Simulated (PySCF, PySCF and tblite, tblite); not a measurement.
# C7H8O: conformers and averaged spectra

Aim: find the conformers of C7H8O (`OCc1ccccc1`), weigh them, and average their properties.

Computed with tblite 0.8.0 (tight binding) and PySCF 2.14.0 (DFT, with response routines of our own); each step states its level. Atoms count from 0 throughout.

## (1) The starting structure

16 atoms, charge 0, multiplicity 1; geometry from: MMFF94s geometry.

Bonds of the start (Å): C1–C2 1.50, C1–H10 1.10, C1–H9 1.09, C2–C3 1.39, C2–C7 1.39, C3–C4 1.38, C3–H11 1.08, C4–C5 1.38, C4–H12 1.08, C5–C6 1.38, C5–H13 1.08, C6–C7 1.38, C6–H14 1.08, C7–H15 1.08, O0–C1 1.42, O0–H8 1.00.

## (2) GFN2-xTB relaxation, conformer 1

Job settings and geometry (Å):

```
{"job": {"xc": "GFN2-xTB", "basis": "xTB", "kind": "relax"}, "charge": 0, "multiplicity": 1}
O     -2.690400     0.093700    -0.924200
C     -2.038500    -0.356600     0.256700
C     -0.549200    -0.158900     0.192600
C      0.016300     1.026400     0.648700
C      1.378800     1.241500     0.541400
C      2.190500     0.275000    -0.027600
C      1.634500    -0.905800    -0.490000
C      0.271900    -1.121300    -0.381800
H     -2.061800     0.705300    -1.404300
H     -2.286800    -1.417400     0.365700
H     -2.451600     0.187500     1.118900
H     -0.616100     1.781300     1.094500
H      1.807600     2.164500     0.903000
H      3.254400     0.441000    -0.109400
H      2.264500    -1.661500    -0.935600
H     -0.162100    -2.042100    -0.743400
```

Command:

```sh
$ OMP_NUM_THREADS=1 python ens_run.py task.json out
```

One launch serves the whole session.

Standard output:

```text
step      E/eV     max force
  0    -628.67395    1.429
  1    -628.70053    0.325
  2    -628.70166    0.101
  3    -628.70217    0.107
  4    -628.70336    0.152
  5    -628.70427    0.162
  6    -628.70586    0.173
  7    -628.70840    0.261
  8    -628.71187    0.422
  9    -628.71703    0.282
 10    -628.72453    0.396
 11    -628.72182    0.724
 12    -628.72997    0.164
 13    -628.73157    0.148
 14    -628.73385    0.151
 15    -628.73441    0.140
 16    -628.73509    0.052
 17    -628.73556    0.062
 18    -628.73614    0.092
 19    -628.73661    0.072
 20    -628.73697    0.072
 21    -628.73732    0.053
 22    -628.73781    0.067
 23    -628.73834    0.070
 24    -628.73871    0.047
 25    -628.73891    0.046
 26    -628.73905    0.032
 27    -628.73918    0.027
 28    -628.73930    0.028
 29    -628.73940    0.022
 30    -628.73950    0.028
 31    -628.73961    0.029
 32    -628.73974    0.027
 33    -628.73985    0.024
 34    -628.73994    0.027
 35    -628.74003    0.025
 36    -628.74014    0.026
 37    -628.74024    0.024
 38    -628.74031    0.022
 39    -628.74039    0.023
 40    -628.74048    0.023
 41    -628.74056    0.024
 42    -628.74063    0.026
 43    -628.74067    0.018
 44    -628.74072    0.017
 45    -628.74075    0.016
 46    -628.74077    0.016
 47    -628.74079    0.014
 48    -628.74080    0.009
 49    -628.74080    0.006
 50    -628.74081    0.004
 51    -628.74081    0.003
```

The energy fell by 0.067 eV, and the atoms moved 0.11 Å (root mean square).

GFN2-xTB relaxation, conformer 2:

Job settings and geometry (Å):

```
{"job": {"xc": "GFN2-xTB", "basis": "xTB", "kind": "relax"}, "charge": 0, "multiplicity": 1}
O      2.539100    -0.806800     0.907700
C      1.978700     0.178500     0.023300
C      0.489700     0.086400    -0.006000
C     -0.276200     1.247600    -0.291400
C     -1.669200     1.172400    -0.358400
C     -2.326200    -0.044100    -0.189200
C     -1.581900    -1.192700     0.068900
C     -0.184100    -1.125600     0.159500
H      3.497200    -0.671700     0.910300
H      2.383100     0.011000    -0.967300
H      2.297300     1.156400     0.392600
H      0.213100     2.195300    -0.429600
H     -2.248300     2.074400    -0.561600
H     -3.400500    -0.095800    -0.252500
H     -2.091500    -2.139000     0.213300
H      0.372000    -2.037200     0.369100
```

Standard output:

```text
step      E/eV     max force
  0    -628.59068    1.438
  1    -628.64148    0.391
  2    -628.65165    0.221
  3    -628.65892    0.186
  4    -628.66271    0.143
  5    -628.66501    0.114
  6    -628.66710    0.104
  7    -628.66901    0.129
  8    -628.67059    0.097
  9    -628.67156    0.078
 10    -628.67203    0.060
 11    -628.67228    0.039
 12    -628.67228    0.039
 13    -628.67239    0.031
 14    -628.67261    0.029
 15    -628.67271    0.029
 16    -628.67291    0.030
 17    -628.67305    0.030
 18    -628.67321    0.034
 19    -628.67336    0.037
 20    -628.67351    0.036
 21    -628.67365    0.042
 22    -628.67379    0.036
 23    -628.67393    0.028
 24    -628.67403    0.023
 25    -628.67408    0.012
 26    -628.67410    0.010
 27    -628.67411    0.011
 28    -628.67413    0.013
 29    -628.67415    0.011
 30    -628.67416    0.008
 31    -628.67418    0.009
 32    -628.67419    0.011
 33    -628.67421    0.013
 34    -628.67423    0.009
 35    -628.67425    0.011
 36    -628.67427    0.010
 37    -628.67429    0.012
 38    -628.67430    0.013
 39    -628.67432    0.016
 40    -628.67434    0.013
 41    -628.67435    0.010
 42    -628.67437    0.009
 43    -628.67439    0.011
 44    -628.67441    0.016
 45    -628.67444    0.017
 46    -628.67448    0.019
 47    -628.67451    0.015
 48    -628.67453    0.013
 49    -628.67455    0.012
 50    -628.67459    0.018
 51    -628.67463    0.020
 52    -628.67468    0.021
 53    -628.67473    0.021
 54    -628.67480    0.021
 55    -628.67489    0.030
 56    -628.67500    0.036
 57    -628.67512    0.030
 58    -628.67525    0.027
 59    -628.67541    0.026
 60    -628.67559    0.028
 61    -628.67578    0.037
 62    -628.67591    0.078
 63    -628.67234    0.296
 64    -628.67624    0.041
 65    -628.67642    0.032
 66    -628.67688    0.086
 67    -628.67702    0.026
 68    -628.67707    0.026
 69    -628.67730    0.033
 70    -628.67742    0.022
 71    -628.67756    0.025
 72    -628.67763    0.017
 73    -628.67768    0.030
 74    -628.67773    0.018
 75    -628.67778    0.018
 76    -628.67787    0.024
 77    -628.67792    0.024
 78    -628.67803    0.029
 79    -628.67809    0.021
 80    -628.67814    0.022
 81    -628.67819    0.014
 82    -628.67825    0.013
 83    -628.67828    0.010
 84    -628.67830    0.011
 85    -628.67831    0.012
 86    -628.67833    0.008
 87    -628.67835    0.008
 88    -628.67837    0.009
 89    -628.67838    0.010
 90    -628.67840    0.010
 91    -628.67842    0.007
 92    -628.67842    0.009
 93    -628.67843    0.008
 94    -628.67844    0.007
 95    -628.67845    0.005
 96    -628.67845    0.007
 97    -628.67846    0.005
 98    -628.67846    0.003
```

The energy fell by 0.088 eV, and the atoms moved 0.26 Å (root mean square).

## (3) DFT optimisation, start 1: PBE0-D3(BJ)/def2-SVP

Job settings and geometry (Å):

```
{"job": {"kind": "geom", "xc": "PBE0", "basis": "def2-SVP", "d3": "d3bj", "grid": 1, "maxiter": 40}, "charge": 0, "multiplicity": 1}
O     -2.636373    -0.061820    -1.016800
C     -2.022753    -0.357068     0.223151
C     -0.529166    -0.153903     0.177016
C      0.037523     1.026145     0.641241
C      1.403357     1.231952     0.552080
C      2.215197     0.261535    -0.009105
C      1.656859    -0.914707    -0.481018
C      0.292101    -1.120534    -0.389632
H     -2.391487     0.834054    -1.273923
H     -2.263012    -1.404771     0.419271
H     -2.462158     0.260616     1.020613
H     -0.593425     1.786212     1.081902
H      1.833660     2.151713     0.920499
H      3.281054     0.421589    -0.078452
H      2.287285    -1.673598    -0.920636
H     -0.146781    -2.034764    -0.761152
```

Standard output:

```text
step      E/eV     max force
  0     -9418.72517   0.7944
  1     -9418.77216   0.1990
  2     -9418.77422   0.4508
  3     -9418.77301   0.4347
  4     -9418.78154   0.4082
  5     -9418.78060   0.7501
  6     -9418.78868   0.3274
  7     -9418.79103   0.5809
  8     -9418.79495   0.2044
  9     -9418.79669   0.4655
 10     -9418.80492   0.2139
 11     -9418.81205   0.4628
 12     -9418.81710   0.2728
 13     -9418.82395   0.2508
 14     -9418.82688   0.2615
 15     -9418.80505   1.0885
 16     -9418.82974   0.1349
 17     -9418.82992   0.2037
 18     -9418.83091   0.0327
 19     -9418.83084   0.0550
 20     -9418.83092   0.0241
```

Wall time 3.2 min (1 thread of Arm Neoverse V2, shared host); peak memory 0.59 GiB.

Gain 0.106 eV; displacement 0.53 Å root mean square.

## (4) DFT optimisation, start 2: PBE0-D3(BJ)/def2-SVP

Job settings and geometry (Å):

```
{"job": {"kind": "geom", "xc": "PBE0", "basis": "def2-SVP", "d3": "d3bj", "grid": 1, "maxiter": 40}, "charge": 0, "multiplicity": 1}
O      2.533785    -1.007085     0.525722
C      1.963510     0.219216     0.129427
C      0.552488     0.349459     0.644282
C     -0.359948     1.126156    -0.060388
C     -1.658576     1.261798     0.393019
C     -2.059508     0.622347     1.554972
C     -1.154460    -0.151727     2.258695
C      0.146873    -0.288637     1.805837
H      3.487445    -0.898903     0.590985
H      1.948023     0.298108    -0.970027
H      2.559782     1.062500     0.514916
H     -0.047985     1.625397    -0.967434
H     -2.360915     1.867347    -0.161163
H     -3.074633     0.729236     1.908433
H     -1.461457    -0.652961     3.165085
H      0.859104    -0.890388     2.347324
```

Standard output:

```text
step      E/eV     max force
  0     -9418.70523   0.6577
  1     -9418.71611   1.7334
  2     -9418.73260   0.4521
  3     -9418.74952   0.1561
  4     -9418.75018   0.3978
  5     -9418.75092   0.2730
  6     -9418.75399   0.0577
  7     -9418.75496   0.1372
  8     -9418.75574   0.2184
  9     -9418.75703   0.2220
 10     -9418.75815   0.0422
 11     -9418.75858   0.1233
 12     -9418.75884   0.0326
 13     -9418.75897   0.0097
```

It took 2.3 min on 1 thread of Arm Neoverse V2, shared host; peak memory 0.6 GiB.

Gain 0.054 eV; displacement 0.13 Å root mean square.

## (5) DFT optimisation, start 3: PBE0-D3(BJ)/def2-SVP

Job settings and geometry (Å):

```
{"job": {"kind": "geom", "xc": "PBE0", "basis": "def2-SVP", "d3": "d3bj", "grid": 1, "maxiter": 40}, "charge": 0, "multiplicity": 1}
O     -2.689779     0.116870    -0.909104
C     -2.051723    -0.370407     0.263700
C     -0.780953     0.389586     0.531225
C     -0.802414     1.560177     1.301716
C      0.371370     2.282120     1.522960
C      1.573848     1.846039     0.969416
C      1.603785     0.690256     0.191084
C      0.431137    -0.033154    -0.031387
H     -2.000680     0.478875    -1.492544
H     -1.846418    -1.437913     0.131299
H     -2.746891    -0.274807     1.104444
H     -1.735937     1.916147     1.732903
H      0.347336     3.186463     2.125639
H      2.487486     2.408961     1.142020
H      2.540808     0.353238    -0.244854
H      0.466930    -0.929214    -0.647744
```

Standard output:

```text
step      E/eV     max force
  0     -9418.71332   0.9951
  1     -9418.75593   0.5849
  2     -9418.75595   0.7100
  3     -9418.76306   0.5688
  4     -9418.73638   1.9144
  5     -9418.76879   0.2405
  6     -9418.77598   0.1316
  7     -9418.77695   0.5897
  8     -9418.78215   0.1811
  9     -9418.78575   0.1226
 10     -9418.79439   0.2125
 11     -9418.80056   0.1949
 12     -9418.81116   0.1735
 13     -9418.81362   0.4032
 14     -9418.81746   0.2163
 15     -9418.81981   0.2971
 16     -9418.82306   0.4239
 17     -9418.82623   0.1143
 18     -9418.82812   0.1109
 19     -9418.82830   0.3106
 20     -9418.82551   0.5465
 21     -9418.82949   0.2564
 22     -9418.83068   0.0447
 23     -9418.83090   0.1405
 24     -9418.83113   0.0522
 25     -9418.83130   0.0416
 26     -9418.83150   0.0227
```

It took 4.4 min on 1 thread of Arm Neoverse V2, shared host; peak memory 0.59 GiB.

Gain 0.118 eV; displacement 0.57 Å root mean square.

## (6) Shieldings, conformer 1: PBE0/pcSseg-1

Job settings and geometry (Å):

```
{"job": {"xc": "PBE0", "basis": "pcSseg-1", "kind": "nmr", "pop": true}, "charge": 0, "multiplicity": 1}
O     -2.614515    -0.799070    -0.882451
C     -2.047103    -0.180181     0.237179
C     -0.549002    -0.014260     0.150972
C      0.101203     1.009046     0.847491
C      1.487501     1.136207     0.792310
C      2.241832     0.244780     0.029543
C      1.600635    -0.773387    -0.674422
C      0.214439    -0.903003    -0.612399
H     -2.382522    -0.275148    -1.657459
H     -2.291297    -0.828700     1.096602
H     -2.510711     0.803283     0.452709
H     -0.487194     1.718032     1.437950
H      1.981793     1.941435     1.341109
H      3.328579     0.346707    -0.018792
H      2.185122    -1.474773    -1.275416
H     -0.296879    -1.698317    -1.159870
```

Standard output:

```text
coarse grid: 13648 points
cycle   1  E = -346.1914320123  dE =  1.261e+00  |g| = 6.302e-01  |ddm| = 3.823e+00
cycle   2  E = -346.1416624795  dE =  4.977e-02  |g| = 8.397e-01  |ddm| = 1.576e+00
cycle   3  E = -346.2706990516  dE = -1.290e-01  |g| = 8.329e-02  |ddm| = 9.648e-01
cycle   4  E = -346.2718933521  dE = -1.194e-03  |g| = 3.930e-02  |ddm| = 1.218e-01
cycle   5  E = -346.2722552250  dE = -3.619e-04  |g| = 1.379e-02  |ddm| = 5.524e-02
cycle   6  E = -346.2723031533  dE = -4.793e-05  |g| = 4.135e-03  |ddm| = 1.659e-02
cycle   7  E = -346.2723075753  dE = -4.422e-06  |g| = 4.649e-04  |ddm| = 4.185e-03
final grid: 132640 points
cycle   8  E = -346.3294204252  dE = -3.109e-05  |g| = 8.805e-03  |ddm| = 4.391e-02
cycle   9  E = -346.3294119191  dE =  8.506e-06  |g| = 1.120e-02  |ddm| = 2.065e-02
cycle  10  E = -346.3294379578  dE = -2.604e-05  |g| = 1.234e-03  |ddm| = 1.182e-02
cycle  11  E = -346.3294382603  dE = -3.024e-07  |g| = 1.921e-04  |ddm| = 1.311e-03
cycle  12  E = -346.3294382650  dE = -4.772e-09  |g| = 1.233e-04  |ddm| = 2.737e-04
cycle  13  E = -346.3294382692  dE = -4.140e-09  |g| = 2.474e-05  |ddm| = 1.454e-04
cycle  14  E = -346.3294382693  dE = -1.601e-10  |g| = 5.204e-06  |ddm| = 3.000e-05
converged SCF energy = -346.3294382693

GIAO shielding tensors (ppm)
atom      isotropic    diamagn.    paramagn.     s11        s22        s33       span
  0 O      296.673     388.878     -92.205    249.546    293.690    346.783     97.237
  1 C      116.485     239.763    -123.278     88.402    110.120    150.931     62.529
  2 C       35.673     262.810    -227.136    -60.668      1.064    166.623    227.291
  3 C       54.089     251.779    -197.690    -50.153     44.117    168.302    218.455
  4 C       50.765     253.840    -203.075    -60.044     37.403    174.934    234.978
  5 C       51.481     253.935    -202.454    -57.901     37.634    174.710    232.611
  6 C       49.788     253.993    -204.206    -62.250     36.237    175.376    237.627
  7 C       53.955     251.151    -197.196    -55.804     35.458    182.211    238.014
  8 H       31.201      32.532      -1.331     23.838     28.720     41.046     17.208
  9 H       26.401      27.346      -0.945     22.276     26.684     30.243      7.967
 10 H       26.626      28.950      -2.324     20.794     27.401     31.683     10.889
 11 H       24.092      32.277      -8.185     20.507     23.704     28.064      7.557
 12 H       23.859      29.877      -6.018     20.491     24.441     26.644      6.153
 13 H       23.895      29.585      -5.690     20.624     24.551     26.509      5.885
 14 H       23.706      30.205      -6.499     20.283     24.138     26.696      6.413
 15 H       23.348      32.353      -9.005     19.213     22.037     28.793      9.580
```

It took 23 s on 1 thread of Arm Neoverse V2, shared host; peak memory 0.95 GiB.

Key values: HOMO -7.12 eV, LUMO -0.33 eV; dipole 1.45 D.

## (7) Single-point energy, conformer 1: PBE0/def2-TZVP

The job, as its differences from that of step 6:

```diff
@@ -1,2 +1,2 @@
-{"job": {"xc": "PBE0", "basis": "pcSseg-1", "kind": "nmr", "pop": true}, "charge": 0, "multiplicity": 1}
+{"job": {"xc": "PBE0", "basis": "def2-TZVP", "kind": "sp"}, "charge": 0, "multiplicity": 1}
 O     -2.614515    -0.799070    -0.882451
```

Standard output:

```text
coarse grid: 13648 points
cycle   1  E = -346.4252325658  dE =  1.250e+00  |g| = 6.626e-01  |ddm| = 3.378e+00
cycle   2  E = -346.3539575957  dE =  7.127e-02  |g| = 9.241e-01  |ddm| = 3.908e+00
cycle   3  E = -346.5125208053  dE = -1.586e-01  |g| = 8.924e-02  |ddm| = 3.056e+00
cycle   4  E = -346.5136962734  dE = -1.175e-03  |g| = 4.785e-02  |ddm| = 1.359e-01
cycle   5  E = -346.5142416198  dE = -5.453e-04  |g| = 1.433e-02  |ddm| = 5.010e-02
cycle   6  E = -346.5142902944  dE = -4.867e-05  |g| = 5.057e-03  |ddm| = 1.665e-02
cycle   7  E = -346.5142969414  dE = -6.647e-06  |g| = 5.979e-04  |ddm| = 4.674e-03
final grid: 132640 points
cycle   8  E = -346.4960138030  dE = -6.800e-05  |g| = 8.667e-03  |ddm| = 1.142e-01
cycle   9  E = -346.4960051765  dE =  8.626e-06  |g| = 1.085e-02  |ddm| = 2.076e-02
cycle  10  E = -346.4960303442  dE = -2.517e-05  |g| = 1.304e-03  |ddm| = 1.513e-02
cycle  11  E = -346.4960306327  dE = -2.885e-07  |g| = 3.467e-04  |ddm| = 2.865e-03
cycle  12  E = -346.4960306565  dE = -2.375e-08  |g| = 1.084e-04  |ddm| = 5.127e-04
cycle  13  E = -346.4960306589  dE = -2.461e-09  |g| = 5.003e-05  |ddm| = 1.311e-04
cycle  14  E = -346.4960306596  dE = -6.910e-10  |g| = 7.698e-06  |ddm| = 5.348e-05
converged SCF energy = -346.4960306596
```

Run time: 26 s. Hardware: 1 thread of Arm Neoverse V2, shared host; peak memory 1 GiB.

Key values: HOMO -7.07 eV, LUMO -0.34 eV; dipole 1.39 D.

## (8) Shieldings, conformer 2: PBE0/pcSseg-1

Job settings and geometry (Å):

```
{"job": {"xc": "PBE0", "basis": "pcSseg-1", "kind": "nmr", "pop": false}, "charge": 0, "multiplicity": 1}
O      2.618549    -0.854280     0.793160
C      1.969212     0.195262     0.134409
C      0.555131     0.329830     0.631540
C     -0.348936     1.154534    -0.046654
C     -1.651969     1.310128     0.417405
C     -2.070391     0.637102     1.565922
C     -1.175856    -0.189740     2.241781
C      0.130929    -0.342834     1.778530
H      3.544250    -0.847022     0.536216
H      1.943797     0.039307    -0.963736
H      2.488236     1.162495     0.300231
H     -0.029356     1.679763    -0.952040
H     -2.347823     1.956497    -0.123103
H     -3.093924     0.755495     1.929390
H     -1.497104    -0.723510     3.139843
H      0.838782    -0.991164     2.296790
```

Standard output:

```text
coarse grid: 13648 points
cycle   1  E = -346.1859024166  dE =  1.276e+00  |g| = 6.398e-01  |ddm| = 3.835e+00
cycle   2  E = -346.1320392363  dE =  5.386e-02  |g| = 8.558e-01  |ddm| = 1.539e+00
cycle   3  E = -346.2685694160  dE = -1.365e-01  |g| = 7.557e-02  |ddm| = 9.245e-01
cycle   4  E = -346.2694982752  dE = -9.289e-04  |g| = 3.747e-02  |ddm| = 1.056e-01
cycle   5  E = -346.2698282006  dE = -3.299e-04  |g| = 1.256e-02  |ddm| = 5.077e-02
cycle   6  E = -346.2698684292  dE = -4.023e-05  |g| = 3.918e-03  |ddm| = 1.532e-02
cycle   7  E = -346.2698724426  dE = -4.013e-06  |g| = 4.255e-04  |ddm| = 4.021e-03
final grid: 132640 points
cycle   8  E = -346.3266309981  dE = -3.076e-05  |g| = 8.786e-03  |ddm| = 4.489e-02
cycle   9  E = -346.3266233008  dE =  7.697e-06  |g| = 1.104e-02  |ddm| = 1.917e-02
cycle  10  E = -346.3266482174  dE = -2.492e-05  |g| = 1.108e-03  |ddm| = 1.046e-02
cycle  11  E = -346.3266484683  dE = -2.509e-07  |g| = 1.743e-04  |ddm| = 1.150e-03
cycle  12  E = -346.3266484724  dE = -4.043e-09  |g| = 1.076e-04  |ddm| = 2.463e-04
cycle  13  E = -346.3266484754  dE = -3.060e-09  |g| = 2.754e-05  |ddm| = 1.301e-04
cycle  14  E = -346.3266484756  dE = -2.029e-10  |g| = 4.771e-06  |ddm| = 3.244e-05
converged SCF energy = -346.3266484756

GIAO shielding tensors (ppm)
atom      isotropic    diamagn.    paramagn.     s11        s22        s33       span
  0 O      315.214     383.843     -68.629    270.001    284.226    391.415    121.414
  1 C      118.534     242.425    -123.891     96.453    102.885    156.264     59.811
  2 C       38.962     259.603    -220.642    -61.756     13.216    165.424    227.180
  3 C       55.477     251.428    -195.951    -48.542     44.419    170.555    219.098
  4 C       51.507     253.338    -201.831    -59.741     39.181    175.082    234.823
  5 C       52.769     253.526    -200.757    -56.071     39.810    174.567    230.638
  6 C       50.206     253.648    -203.443    -61.846     36.992    175.471    237.317
  7 C       54.271     247.567    -193.296    -54.797     31.902    185.708    240.505
  8 H       30.835      28.698       2.137     20.316     27.673     44.515     24.199
  9 H       26.299      30.054      -3.755     20.390     27.200     31.307     10.917
 10 H       26.242      28.277      -2.035     20.870     27.285     30.572      9.702
 11 H       24.163      32.388      -8.225     20.421     23.693     28.375      7.954
 12 H       23.860      30.079      -6.219     20.457     24.470     26.653      6.196
 13 H       23.942      29.005      -5.062     20.624     24.691     26.512      5.889
 14 H       23.734      29.030      -5.296     20.318     24.148     26.735      6.417
 15 H       23.297      31.195      -7.898     18.623     22.081     29.186     10.562
```

It took 22 s on 1 thread of Arm Neoverse V2, shared host; peak memory 0.93 GiB.

This run: HOMO -6.89 eV, LUMO -0.16 eV; dipole 1.85 D.

## (9) Single-point energy, conformer 2: PBE0/def2-TZVP

The job, as its differences from that of step 8:

```diff
@@ -1,2 +1,2 @@
-{"job": {"xc": "PBE0", "basis": "pcSseg-1", "kind": "nmr", "pop": false}, "charge": 0, "multiplicity": 1}
+{"job": {"xc": "PBE0", "basis": "def2-TZVP", "kind": "sp"}, "charge": 0, "multiplicity": 1}
 O      2.618549    -0.854280     0.793160
```

Standard output:

```text
coarse grid: 13648 points
cycle   1  E = -346.4201189892  dE =  1.264e+00  |g| = 6.714e-01  |ddm| = 3.341e+00
cycle   2  E = -346.3398906125  dE =  8.023e-02  |g| = 9.501e-01  |ddm| = 3.756e+00
cycle   3  E = -346.5107461036  dE = -1.709e-01  |g| = 8.398e-02  |ddm| = 2.907e+00
cycle   4  E = -346.5117355508  dE = -9.894e-04  |g| = 4.691e-02  |ddm| = 1.239e-01
cycle   5  E = -346.5122610155  dE = -5.255e-04  |g| = 1.310e-02  |ddm| = 4.888e-02
cycle   6  E = -346.5123018678  dE = -4.085e-05  |g| = 4.756e-03  |ddm| = 1.353e-02
cycle   7  E = -346.5123078242  dE = -5.956e-06  |g| = 5.894e-04  |ddm| = 4.017e-03
final grid: 132640 points
cycle   8  E = -346.4942307828  dE = -7.158e-05  |g| = 8.615e-03  |ddm| = 1.162e-01
cycle   9  E = -346.4942227446  dE =  8.038e-06  |g| = 1.073e-02  |ddm| = 1.785e-02
cycle  10  E = -346.4942467669  dE = -2.402e-05  |g| = 1.207e-03  |ddm| = 1.357e-02
cycle  11  E = -346.4942470127  dE = -2.458e-07  |g| = 3.478e-04  |ddm| = 2.478e-03
cycle  12  E = -346.4942470377  dE = -2.497e-08  |g| = 9.745e-05  |ddm| = 5.349e-04
cycle  13  E = -346.4942470394  dE = -1.761e-09  |g| = 5.176e-05  |ddm| = 1.197e-04
cycle  14  E = -346.4942470402  dE = -7.296e-10  |g| = 7.421e-06  |ddm| = 5.228e-05
converged SCF energy = -346.4942470402
```

It took 26 s on 1 thread of Arm Neoverse V2, shared host; peak memory 1 GiB.

This run: HOMO -6.85 eV, LUMO -0.17 eV; dipole 1.76 D.

(Part 1 of 4 ends here.)
